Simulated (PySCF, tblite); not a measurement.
# CH₉FGe₃O₂: geometry, infrared bands and NMR shifts

Wanted: the infrared bands and NMR shifts of CH₉FGe₃O₂ (`C[O][Ge@]([F])([GeH3])[O][GeH3]`), by calculation.

Programs: tblite 0.8.0 and PySCF 2.14.0, with density-fitted response routines of our own. Each step states its level of theory. These are calculated values for one molecule in the gas phase, unless marked as measured. Atoms are numbered from 0 throughout.

## Step 1: The molecule as given

16 atoms, charge 0, multiplicity 1; geometry from: force field or distance geometry start.

Bonds of the start (Å): C0–O1 1.40, O1–Ge2 1.76, Ge2–F3 1.76, Ge2–Ge4 2.40, Ge2–O5 1.81, O5–Ge6 1.79, C0–H7 1.13, C0–H8 1.11, C0–H9 1.10, Ge4–H10 1.56, Ge4–H11 1.56, Ge4–H12 1.56, Ge6–H13 1.55, Ge6–H14 1.54, Ge6–H15 1.54.

## Step 2: Relaxing the molecule with GFN2-xTB

Job settings and geometry (Å):

```
{"job": {"kind": "relax", "xc": "GFN2-xTB", "basis": "xTB"}, "charge": 0, "multiplicity": 1}
C      2.332900    -0.691900     0.738600
O      0.969500    -0.463300     0.957400
Ge     0.284200     0.440100    -0.391900
F      1.614200     1.031000    -1.381200
Ge    -1.111000     2.215900     0.406900
O     -0.698300    -0.724500    -1.361300
Ge    -1.634900    -1.665500    -0.154100
H      2.918800     0.040100     1.361000
H      2.649200    -1.709600     1.041400
H      2.608500    -0.494500    -0.304500
H     -1.898500     2.797400    -0.805100
H     -2.123800     1.676500     1.458000
H     -0.236000     3.330200     1.061900
H     -2.559400    -0.711900     0.653500
H     -0.666400    -2.312400     0.858700
H     -2.456500    -2.748500    -0.883200
```

The run is started by

```
OMP_NUM_THREADS=1 python probes_run.py task.json out
```

One launch serves the whole session: the jobs run in the order shown.

Log:

```text
step      E/eV     max force
  0    -693.00724    1.918
  1    -693.14067    1.117
  2    -693.28289    0.970
  3    -693.33052    0.615
  4    -693.37167    0.454
  5    -693.39946    0.371
  6    -693.43559    0.600
  7    -693.47069    0.561
  8    -693.51100    0.555
  9    -693.54049    0.519
 10    -693.55774    0.396
 11    -693.57400    0.324
 12    -693.59220    0.394
 13    -693.60871    0.376
 14    -693.62284    0.272
 15    -693.63470    0.278
 16    -693.64430    0.294
 17    -693.65131    0.229
 18    -693.65598    0.153
 19    -693.65929    0.148
 20    -693.66278    0.167
 21    -693.66786    0.250
 22    -693.67471    0.274
 23    -693.68251    0.211
 24    -693.69091    0.259
 25    -693.70065    0.321
 26    -693.71130    0.324
 27    -693.72131    0.267
 28    -693.72845    0.184
 29    -693.73306    0.140
 30    -693.73669    0.159
 31    -693.73961    0.180
 32    -693.74260    0.181
 33    -693.74557    0.117
 34    -693.75032    0.177
 35    -693.75284    0.184
 36    -693.75685    0.164
 37    -693.75977    0.152
 38    -693.76323    0.165
 39    -693.76652    0.168
 40    -693.76927    0.127
 41    -693.77107    0.093
 42    -693.77253    0.113
 43    -693.77414    0.118
 44    -693.77629    0.109
 45    -693.77807    0.124
 46    -693.77965    0.113
 47    -693.78091    0.127
 48    -693.78190    0.095
 49    -693.78270    0.077
 50    -693.78344    0.070
 51    -693.78421    0.073
 52    -693.78490    0.075
 53    -693.78534    0.047
 54    -693.78555    0.028
 55    -693.78567    0.027
 56    -693.78581    0.028
 57    -693.78598    0.038
 58    -693.78617    0.039
 59    -693.78633    0.032
 60    -693.78649    0.031
 61    -693.78666    0.033
 62    -693.78684    0.030
 63    -693.78699    0.025
 64    -693.78711    0.026
 65    -693.78722    0.034
 66    -693.78739    0.042
 67    -693.78758    0.040
 68    -693.78772    0.023
 69    -693.78777    0.013
 70    -693.78780    0.010
 71    -693.78782    0.011
 72    -693.78785    0.015
 73    -693.78789    0.015
 74    -693.78793    0.021
 75    -693.78799    0.023
 76    -693.78809    0.023
 77    -693.78824    0.031
 78    -693.78841    0.032
 79    -693.78855    0.027
 80    -693.78868    0.036
 81    -693.78884    0.037
 82    -693.78914    0.056
 83    -693.78960    0.068
 84    -693.79021    0.068
 85    -693.79085    0.050
 86    -693.79141    0.059
 87    -693.79170    0.085
 88    -693.79202    0.101
 89    -693.79249    0.050
 90    -693.79279    0.035
 91    -693.79325    0.040
 92    -693.79344    0.034
 93    -693.79369    0.032
 94    -693.79400    0.032
 95    -693.79429    0.030
 96    -693.79453    0.030
 97    -693.79466    0.027
 98    -693.79472    0.022
 99    -693.79478    0.021
100    -693.79496    0.033
101    -693.79510    0.035
102    -693.79524    0.022
103    -693.79529    0.012
104    -693.79531    0.013
105    -693.79534    0.014
106    -693.79539    0.025
107    -693.79546    0.030
108    -693.79553    0.029
109    -693.79560    0.017
110    -693.79564    0.016
111    -693.79568    0.017
112    -693.79573    0.023
113    -693.79582    0.023
114    -693.79590    0.018
115    -693.79596    0.018
116    -693.79599    0.019
117    -693.79603    0.020
118    -693.79611    0.027
119    -693.79626    0.031
120    -693.79651    0.033
121    -693.79667    0.036
122    -693.79686    0.035
123    -693.79710    0.035
124    -693.79733    0.043
125    -693.79752    0.038
126    -693.79770    0.051
127    -693.79795    0.043
128    -693.79831    0.053
129    -693.79870    0.035
130    -693.79887    0.028
131    -693.79899    0.024
132    -693.79903    0.014
133    -693.79905    0.012
134    -693.79906    0.008
```

The steps of the relaxation: (not every step is listed)

| step | energy from step 0 (eV) | largest force (eV/Å) |
| --- | --- | --- |
| 0 | 0.0000 | 1.9179 |
| 1 | -0.1334 | 1.1168 |
| 2 | -0.2756 | 0.9700 |
| 3 | -0.3233 | 0.6152 |
| 4 | -0.3644 | 0.4540 |
| 5 | -0.3922 | 0.3712 |
| 6 | -0.4284 | 0.6001 |
| 7 | -0.4634 | 0.5610 |
| 8 | -0.5038 | 0.5551 |
| 20 | -0.6555 | 0.1666 |
| 32 | -0.7354 | 0.1806 |
| 44 | -0.7690 | 0.1090 |
| 56 | -0.7786 | 0.0285 |
| 68 | -0.7805 | 0.0235 |
| 80 | -0.7814 | 0.0360 |
| 92 | -0.7862 | 0.0341 |
| 104 | -0.7881 | 0.0128 |
| 116 | -0.7887 | 0.0189 |
| 128 | -0.7911 | 0.0531 |
| 129 | -0.7915 | 0.0351 |
| 130 | -0.7916 | 0.0278 |
| 131 | -0.7917 | 0.0241 |
| 132 | -0.7918 | 0.0144 |
| 133 | -0.7918 | 0.0119 |
| 134 | -0.7918 | 0.0078 |

Distances of close pairs at the start and the end, largest changes first:

| bond | before (Å) | after (Å) | change (Å) |
| --- | --- | --- | --- |
| Ge4–H12 | 1.561 | 1.493 | -0.068 |
| Ge4–H10 | 1.558 | 1.498 | -0.060 |
| O5–Ge6 | 1.794 | 1.736 | -0.058 |
| Ge4–H11 | 1.556 | 1.501 | -0.056 |
| Ge2–O5 | 1.806 | 1.753 | -0.053 |
| Ge6–H15 | 1.543 | 1.494 | -0.049 |
| Ge6–H13 | 1.554 | 1.506 | -0.048 |
| Ge6–H14 | 1.543 | 1.504 | -0.039 |

The final coordinates are the input of the step that follows.

## Step 3: Infrared spectrum with GFN2-xTB

Job settings and geometry (Å):

```
{"job": {"kind": "ir", "xc": "GFN2-xTB", "basis": "xTB"}, "charge": 0, "multiplicity": 1}
C      2.452903    -0.654502     0.713388
O      1.484289     0.380186     0.748994
Ge     0.196021     0.659370    -0.405691
F      1.004013     0.952482    -1.964700
Ge    -1.080675     2.464551     0.467755
O     -0.583927    -0.858124    -0.809285
Ge    -1.674897    -1.973192    -0.047105
H      2.952720    -0.655199     1.683313
H      1.985371    -1.627824     0.542652
H      3.182966    -0.469924    -0.076145
H     -1.897471     3.130484    -0.596932
H     -2.014964     1.957683     1.526891
H     -0.165480     3.472316     1.080166
H     -2.950102    -1.239408     0.276358
H     -1.042240    -2.505626     1.209269
H     -1.856124    -3.024330    -1.092856
```

Log:

```text
mode    cm-1     km/mol
  1      -3.2      0.02
  2      16.7      0.23
  3      39.9      0.13
  4      40.6      0.61
  5      50.4      0.42
  6      72.3      2.22
  7      86.6      0.23
  8     105.6      4.57
  9     140.5     28.46
 10     162.0     19.23
 11     214.6     24.82
 12     218.2     16.77
 13     308.8     35.08
 14     376.2     78.40
 15     434.6    146.65
 16     437.8     38.81
 17     442.9     13.01
 18     475.8     83.87
 19     587.1    100.66
 20     596.5     97.15
 21     638.8    774.76
 22     736.5    410.72
 23     787.5     70.92
 24     791.5    162.24
 25     814.3    153.40
 26     825.8    143.04
 27     827.1    157.04
 28    1036.9    159.17
 29    1126.8      2.46
 30    1133.2      9.29
 31    1403.7      0.09
 32    1466.6      3.29
 33    1477.0      3.33
 34    1906.6     99.07
 35    1948.7     75.67
 36    1977.0    487.15
 37    2037.2    352.06
 38    2050.4    500.80
 39    2074.3    383.09
 40    2934.7     36.64
 41    2965.6     23.17
 42    2973.1     27.96
```

The strongest bands and the atoms that carry them (share of the mass-weighted mode):

| cm⁻¹ | km/mol | atoms |
| --- | --- | --- |
| 639 | 774.8 | O5 60 %, H13 12 %, H14 11 % |
| 736 | 410.7 | H12 30 %, H10 30 %, H11 29 % |
| 792 | 162.2 | H15 56 %, H13 23 %, H14 19 % |
| 1037 | 159.2 | O1 50 %, C0 46 % |
| 1977 | 487.1 | H14 60 %, H13 37 % |
| 2037 | 352.1 | H10 49 %, H11 40 % |
| 2050 | 500.8 | H15 82 % |
| 2074 | 383.1 | H12 80 %, H10 14 % |

## Step 4: Shielding tensors: PBE0/pcSseg-1

Same as in step 3 but for these lines:

```diff
@@ -1,2 +1,2 @@
-{"job": {"kind": "ir", "xc": "GFN2-xTB", "basis": "xTB"}, "charge": 0, "multiplicity": 1}
+{"job": {"kind": "nmr", "xc": "PBE0", "basis": "pcSseg-1"}, "charge": 0, "multiplicity": 1}
 C      2.452903    -0.654502     0.713388
```

Method: GIAO PBE0/pcSseg-1 NMR shielding, non-relativistic, gas phase.

Log:

```text
coarse grid: 65336 points
cycle   1  E = -6522.7742908595  dE = -1.325e+00  |g| = 1.872e+00  |ddm| = 3.929e+00
cycle   2  E = -6522.0513491466  dE =  7.229e-01  |g| = 2.689e+00  |ddm| = 2.638e+00
cycle   3  E = -6523.0920521988  dE = -1.041e+00  |g| = 4.647e-01  |ddm| = 2.033e+00
cycle   4  E = -6523.1269141107  dE = -3.486e-02  |g| = 1.527e-01  |ddm| = 3.701e-01
cycle   5  E = -6523.1295051431  dE = -2.591e-03  |g| = 6.790e-02  |ddm| = 1.268e-01
cycle   6  E = -6523.1302805130  dE = -7.754e-04  |g| = 1.017e-02  |ddm| = 4.534e-02
cycle   7  E = -6523.1302934926  dE = -1.298e-05  |g| = 2.761e-03  |ddm| = 8.573e-03
cycle   8  E = -6523.1302945941  dE = -1.101e-06  |g| = 1.218e-03  |ddm| = 2.445e-03
final grid: 132696 points
cycle   9  E = -6523.1301464085  dE =  2.948e-07  |g| = 2.044e-03  |ddm| = 2.623e-03
cycle  10  E = -6523.1301450588  dE =  1.350e-06  |g| = 3.548e-03  |ddm| = 3.269e-03
cycle  11  E = -6523.1301470562  dE = -1.997e-06  |g| = 1.259e-04  |ddm| = 2.122e-03
cycle  12  E = -6523.1301470584  dE = -2.179e-09  |g| = 2.991e-05  |ddm| = 8.858e-05
cycle  13  E = -6523.1301470585  dE = -1.228e-10  |g| = 1.039e-05  |ddm| = 2.399e-05
converged SCF energy = -6523.1301470585

GIAO shielding tensors (ppm)
atom      isotropic    diamagn.    paramagn.     s11        s22        s33       span
  0 C      130.955     243.310    -112.355    101.130    106.536    185.200     84.071
  1 O      268.784     405.622    -136.839    203.866    282.716    319.768    115.902
  2 Ge    1308.712    2757.855   -1449.143   1243.975   1287.475   1394.685    150.710
  3 F      300.367     478.320    -177.953    220.831    285.206    395.065    174.234
  4 Ge    1684.609    2757.194   -1072.585   1667.788   1689.133   1696.908     29.120
  5 O      287.508     413.443    -125.935    209.478    291.267    361.780    152.302
  6 Ge    1408.225    2756.664   -1348.439   1288.338   1304.640   1631.697    343.359
  7 H       27.750      28.483      -0.733     23.197     24.886     35.167     11.969
  8 H       27.534      30.935      -3.401     21.848     26.593     34.161     12.313
  9 H       27.593      28.773      -1.180     22.708     24.964     35.109     12.401
 10 H       28.301      28.750      -0.448     21.315     22.722     40.865     19.550
 11 H       28.217      29.704      -1.486     20.949     23.913     39.790     18.841
 12 H       28.274      28.841      -0.567     20.885     23.141     40.795     19.910
 13 H       26.585      29.471      -2.886     19.031     23.951     36.774     17.743
 14 H       26.533      29.826      -3.293     19.164     23.452     36.984     17.820
 15 H       26.647      28.727      -2.080     19.344     22.136     38.460     19.116
```

It took 1.8 min on 1 thread of Arm Neoverse N1, shared host; peak memory 1.1 GiB.

The references, computed at this level on geometries of the same kind, shield at (ppm): ¹H TMS 31.72, ¹³C TMS 186.9, ¹⁹F CFCl3 170.9, ¹⁷O H2O 336.1, ⁷³Ge GeMe4 1331. Their shielding less the atom's gives the shift. The references are single molecules in the gas phase, so shifts against H2O, NH3, PH3, H3PO4 or CFCl3 are not on the usual liquid scales and can be off by tens of ppm. Atoms listed in one row are averaged.

| atoms | environment | σ (ppm) | δ (ppm) |
| --- | --- | --- | --- |
| C0 | methyl carbon bonded to O | 131.0 | 56.0 |
| H13, H14, H15 | hydrogen on a germanium bonded to O | 26.59 | 5.13 |
| H7, H8, H9 | hydrogen on a methyl carbon bonded to O | 27.63 | 4.09 |
| H10, H11, H12 | hydrogen on a germanium bonded to Ge | 28.26 | 3.45 |
| O1 | oxygen bonded to C, Ge | 268.8 | 67.3 |
| O5 | oxygen bonded to 2 Ge | 287.5 | 48.6 |
| Ge2 | germanium bonded to F, Ge, 2 O | 1309 | 22 |
| Ge6 | germanium bonded to O, 3 H | 1408 | -77 |
| Ge4 | germanium bonded to Ge, 3 H | 1685 | -354 |
| F3 | fluorine bonded to Ge | 300.4 | -129.4 |

Charges from the same density, by scheme (e):

| atoms | Mulliken | IAO | Hirshfeld | ESP fit |
| --- | --- | --- | --- | --- |
| C0 | -0.01 | -0.20 | -0.04 | -0.13 |
| O1 | -0.74 | -0.62 | -0.25 | -0.41 |
| Ge2 | 1.36 | 1.28 | 0.50 | 0.76 |
| F3 | -0.50 | -0.53 | -0.27 | -0.35 |
| Ge4 | -0.05 | 0.20 | 0.25 | 0.05 |
| O5 | -0.92 | -0.82 | -0.34 | -0.45 |
| Ge6 | 0.55 | 0.75 | 0.39 | 0.43 |

Mayer bond orders: C0–O1 0.89, O1–Ge2 0.85, Ge2–F3 0.80, Ge2–Ge4 0.90, Ge2–O5 0.79, O5–Ge6 0.79.

## Step 5: What came out

| quantity | value |
| --- | --- |
| strongest single infrared mode (GFN2-xTB) | 639 cm⁻¹, 775 km/mol |
| zero-point energy (GFN2-xTB) | 55.4 kcal/mol |
| ¹³C shifts against TMS (PBE0/pcSseg-1) | 56.0 ppm |
| ¹H shifts against TMS (PBE0/pcSseg-1, means over atoms taken as alike) | 5.13, 4.09, 3.45 ppm |
| ¹⁷O shifts against H2O (PBE0/pcSseg-1) | 67.3, 48.6 ppm |
| ⁷³Ge shifts against GeMe4 (PBE0/pcSseg-1) | 22, -77, -354 ppm |
| ¹⁹F shifts against CFCl3 (PBE0/pcSseg-1) | -129.4 ppm |

**Reading.** Relaxing lowered the energy by 0.792 eV in 134 steps; the close pair that moved most is Ge4–H12, from 1.561 to 1.493 Å. The lowest mode is slightly imaginary (3i cm⁻¹), a soft motion within the noise of the Hessian, so the minimum is not strictly shown. The strongest single mode, at 639 cm⁻¹, moves mainly O5. GFN2-xTB is a fitted tight-binding method: band positions and strengths are rough. Its intensities can rank the bands wrongly. At PBE0/pcSseg-1: Shielding is most anisotropic at Ge6 (span 343 ppm, paramagnetic term -1348 ppm). Spin-orbit coupling is left out, which matters for shieldings and couplings at and beside the heavy atoms.
